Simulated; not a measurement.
# MgS (wurtzite type): testing the settings of optics runs, part 2 of 2

Aim: run 3 optics inputs for MgS (wurtzite type) as typed, and read from each log whether it ends well.

Plane waves, PAW; the settings change from run to run, as each input shows.

## Step 4: Try 3

input.yaml reads:

```yaml
crystal:
  lattice:
    - [4.028625632, 0.0, 0.0]
    - [-2.014312816, 3.4888921397, 0.0]
    - [0.0, 0.0, 6.4543927776]
  atoms:
    - { symbol: Mg, position: [0.3333333333, 0.6666666667, -0.0028727191] }
    - { symbol: Mg, position: [0.6666666667, 0.3333333333, 0.4971272809] }
    - { symbol: S, position: [0.3333333333, 0.6666666667, 0.3778727191] }
    - { symbol: S, position: [0.6666666667, 0.3333333333, 0.8778727191] }
kpoints:
  mp_grid: { grid: [6, 6, 4] }
hamiltonian:
  xc: pbesol
scf:
  occupations: { method: fixed }
output:
  optics:
    e_range: [0, 30]
    de: 0.1
    sigma: 0.25
    scissors: 1.0
    scheme: gaussian
    bands: { spectra_wanted_up_to: 30 }
    kdotp_interpolation: "off"
```

On the command line:

```
$ dft run input.yaml --threads 4 --pin off --max-ram 3686MiB --backend cpu --events-out ev --progress --plain --runs-dir out
```

The program printed:

```text
Warning: RAYON_NUM_THREADS=4 ignored (pool sized by the plan → 4); use --threads N
Engine: dft, aarch64-unknown-linux-gnu
Pseudopotentials: kind: paw
Pseudopotential: Mg, paw, valence charge 10, recommended cutoff 420 eV (normal), Mg.paw
Pseudopotential: S, paw, valence charge 6, recommended cutoff 420 eV (normal), S.paw
Functional definition: PBEsol
  exchange = pbesol_x
  correlation = pbesol_c
Crystal: 4 atoms, lattice volume = 90.719 Å³
Basis set: ecut = 420 eV, 1785 PW (Γ)
Bands: 20, of which v1, the nominal top of the filled ones, is band 16 counted from 1 (15 counted from 0)
Symmetry: 12 space group operations
Space group: P63mc (ITA 186), of the structure as read, at distance tolerance 4.5e-5 Å
k-points: 21 of 144 (time reversal used)
Non-local potential: Mg, projectors of the file, l = 0: 3, l = 1: 2, l = 2: 1
Non-local potential: S, projectors of the file, l = 0: 2, l = 1: 2, l = 2: 2
PAW form: soft (Blöchl's): semilocal exchange-correlation on the pseudo side does not see the compensation charge
PAW frozen core: Mg, regenerated for the run's functional, and the local potential with it (the file was generated under x = pbe(κ = 0.804, μ = 0.2195149727645171), c = pbe(β = 0.06672455060314922))
PAW frozen core: S, regenerated for the run's functional, and the local potential with it (the file was generated under x = pbe(κ = 0.804, μ = 0.2195149727645171), c = pbe(β = 0.06672455060314922))
PAW one-centre angular grid: Mg, 110 points (default); XC on 64 Gauss nodes
PAW one-centre angular grid: S, 110 points (default); XC on 64 Gauss nodes
Initial density: superposition of atomic densities (neutral atoms: chi_scale 0, normalization atom), corrected by the library's trained network
Initial wavefunctions: pseudopotential atomic-orbital guess
Functional: x = pbesol(κ = 0.804, μ = 0.12345679012345678), c = pbesol(β = 0.046)
SCF iter   1: F=—  HF=-5599.568789 eV  |F-HF|=—  |Δ(HF+E_count)|=         —  Δρ=3.07e-3  dr2=1.47e-2  ethr=1.77e-3  ⟨swp⟩=5.0  Hψ=1798  notcnv=0  defer=38
preconditioner: auto → Resta (q_TF=auto, 2.293 Å⁻¹)  ε∞=3.6  [insulator: Δε(μ)=3.256 eV  Ē_g=9.679 eV  n_scr=22 (ndim 8)  ℏωp=15.6 eV  f_vac=0.036  ε∞_Penn≈3.6]
SCF iter   2: F=—  HF=-5599.561272 eV  |F-HF|=—  |Δ(HF+E_count)|=   7.52e-3  Δρ=1.51e-3  dr2=3.39e-3  ethr=4.58e-5  ⟨swp⟩=2.1  Hψ=791  notcnv=0  defer=41
SCF iter   3: F=—  HF=-5599.560512 eV  |F-HF|=—  |Δ(HF+E_count)|=   7.60e-4  Δρ=4.07e-4  dr2=1.02e-4  ethr=1.06e-5  ⟨swp⟩=3.0  Hψ=800  notcnv=0  defer=41
SCF iter   4: F=—  HF=-5599.560534 eV  |F-HF|=—  |Δ(HF+E_count)|=   2.22e-5  Δρ=1.54e-4  dr2=2.44e-5  ethr=3.20e-7  ⟨swp⟩=2.0  Hψ=756  notcnv=0  defer=37
SCF iter   5: F=—  HF=-5599.560530 eV  |F-HF|=—  |Δ(HF+E_count)|=   3.68e-6  Δρ=5.56e-5  dr2=3.52e-6  ethr=7.64e-8  ⟨swp⟩=2.9  Hψ=863  notcnv=0  defer=2
SCF iter   6: F=—  HF=-5599.560531 eV  |F-HF|=—  |Δ(HF+E_count)|=   3.98e-7  Δρ=8.50e-6  dr2=1.05e-7  ethr=1.10e-8  ⟨swp⟩=2.0  Hψ=714  notcnv=0  defer=2
SCF iter   7: F=—  HF=-5599.560530 eV  |F-HF|=—  |Δ(HF+E_count)|=   5.40e-7  Δρ=2.21e-6  dr2=5.27e-9  ethr=3.27e-10  ⟨swp⟩=2.0  Hψ=556  notcnv=0  defer=1
SCF iter   8: F=—  HF=-5599.560530 eV  |F-HF|=—  |Δ(HF+E_count)|=   5.91e-9  Δρ=5.04e-7  dr2=2.30e-10  ethr=1.65e-11  ⟨swp⟩=2.1  Hψ=609  notcnv=0  defer=1
SCF iter   9: F=-5599.560530 eV  HF=-5599.560530 eV  |F-HF|=3.64e-12  |Δ(HF+E_count)|=  1.15e-10  Δρ=8.07e-8  dr2=7.33e-12  ethr=1.00e-12  ⟨swp⟩=2.3  Hψ=1633  notcnv=0
SCF 1 converged in 9 iterations: F = -5599.560530 eV  dr2 = 7.33e-12
NSCF: frozen V_eff on 21 k-points
SCF converged after 9 iterations
Free energy (F): -5599.560530 eV
Harris-Foulkes:  -5599.560530 eV  (|F-HF|=3.64e-12)
Internal energy: -5599.560530 eV  (E = F + TS)
E sigma→0 (E₀):  -5599.560530 eV
Fermi energy:    3.165014 eV
--- Per-component energies (eV) ---
  E_band       = -738.592284
  E_kinetic    = 367.405426
  E_local      = -3771.859866  (includes V_loc(G=0)·N_el)
  E_nonlocal   = 248.868381
  E_hartree    = 1365.666425
  E_xc         = -251.057484
  E_vxc        = -251.040897  (∫ρ·V_xc dr)
  E_paw        = -1730.822781  (= ΣΔE_a)
  E_vpaw       = -63.298110  (= ΣTr[D̂ρ^β])
  E_aug_tail   = -0.000002  (compensation charges beyond the density's cutoff)
  E_ewald      = -1828.002252
  E_core_change = 0.241623  (= ΣΔE_core)
  E_smearing   = -0.000000  (= −TS)
  E_closure    = 0.000000  (closes the sum)
  Σ components = -5599.560530   (vs F -5599.560530, Δ=0.00e0)
--- Band table (eV; the first three rows and the last of 21) ---
  k-point 0: bands = ["-70.3394", "-70.3393", "-37.2871", "-37.2843", "-37.2823", "-37.2823", "-37.2818", "-37.2818", "-8.2117", "-7.4737", "-0.0890", "2.6377", "2.6377", "3.0524", "3.0524", "3.1650", "6.4638", "7.7759", "10.5857", "10.5857"]
  k-point 1: bands = ["-70.3394", "-70.3393", "-37.2867", "-37.2848", "-37.2822", "-37.2822", "-37.2818", "-37.2818", "-8.1174", "-7.5985", "0.2724", "2.4410", "2.6950", "2.6950", "2.9881", "2.9881", "7.1631", "7.9136", "10.5452", "10.5452"]
  k-point 2: bands = ["-70.3393", "-70.3393", "-37.2857", "-37.2857", "-37.2820", "-37.2820", "-37.2820", "-37.2820", "-7.8729", "-7.8729", "1.2252", "1.2252", "2.8381", "2.8381", "2.8381", "2.8381", "7.9723", "7.9723", "10.6505", "10.6505"]
  k-point 20: bands = ["-70.3393", "-70.3393", "-37.2858", "-37.2858", "-37.2832", "-37.2832", "-37.2831", "-37.2831", "-7.3413", "-7.3413", "0.3686", "0.3686", "1.1684", "1.1684", "2.6480", "2.6480", "8.8396", "8.8396", "9.4032", "9.4032"]
```

Run time: 13 s. Hardware: 4 threads of Arm Neoverse N1, shared host; peak memory 0.53 GiB.

From the head of optics.tsv:

```
# eps_inf(xx yy zz) = 4.124693 4.124693 4.177766
# eps_inf_bands = all
# eps_inf_summed_bands(xx yy zz) = 4.110879 4.110879 4.163944
# eps_inf_completed(xx yy zz) = 4.124693 4.124693 4.177766
# eps_inf_relative_error = 0.0076
# f_sum_n_eff(xx yy zz) = 18.070171 18.070171 18.050956 of n_electrons = 32.000000
# n_bands = 81
# n_bands_set_by = photon_energy
# valid_up_to_ev = 41.083229
# least_direct_gap_ev = 3.298804e0 at k(fractional) = 0.000000 0.000000 0.000000, k_point = 0, channel = 0, bands = 15 16 (counted from 0)
```

The dielectric function from optics.tsv (yy equals xx), one row in 17 (narrow peaks fall between the rows):

```
E (eV)  ε₂ xx  ε₂ zz  ε₁ xx  ε₁ zz
  3.60   0.00   0.00   5.12   5.25
  5.30   1.42   2.08   7.38   8.17
  7.00  12.04   8.26   2.87   0.39
  8.70   6.92   5.94   0.47   0.86
 10.40   3.17   3.25  -2.22  -1.64
 12.10   1.45   1.38  -1.08  -1.37
 13.80   0.68   0.77  -0.84  -0.44
 15.50   0.48   0.63  -0.25  -0.38
 17.20   0.52   0.39   0.03   0.07
 18.90   0.23   0.35   0.11   0.17
 20.60   0.18   0.11   0.28   0.28
 22.30   0.13   0.12   0.43   0.41
 24.00   0.06   0.06   0.50   0.50
 25.70   0.05   0.04   0.57   0.57
 27.40   0.02   0.02   0.64   0.64
 29.10   0.02   0.02   0.69   0.70
```

Tallest peaks of ε₂ (mean of the periodic axes): 11.8 at 6.80 eV, 9.3 at 8.30 eV, 8.8 at 9.10 eV.

## Step 5: Summary

This closing draws on all 2 parts.

```tsv
try	settings	ended	result	time
1	LDA, 6×6×4, gaussian width 0.4 eV, scissors 0.3 eV	converged	ε∞ 4.50 (xx, yy), 4.58 (zz); tallest peak of ε₂: 9.6 at 6.20 eV	87 s
2	PBE, 6×6×4, fermi-dirac width 0.03 eV, scissors 1.5 eV	converged	ε∞ 3.83 (xx, yy), 3.87 (zz); tallest peak of ε₂: 14.8 at 7.80 eV	21 s
3	PBEsol, 6×6×4, gaussian width 0.25 eV, scissors 1 eV	converged	ε∞ 4.12 (xx, yy), 4.18 (zz); tallest peak of ε₂: 11.8 at 6.80 eV	13 s
```

In words: 3 converged. Among the runs without a faulty setting ε∞ spans 3.84 (PBE, scissors 1.5 eV) to 4.53 (LDA, scissors 0.3 eV); the bands summed and other settings may differ too, as the inputs show. These numbers test the settings; they aren't properties of the solid.
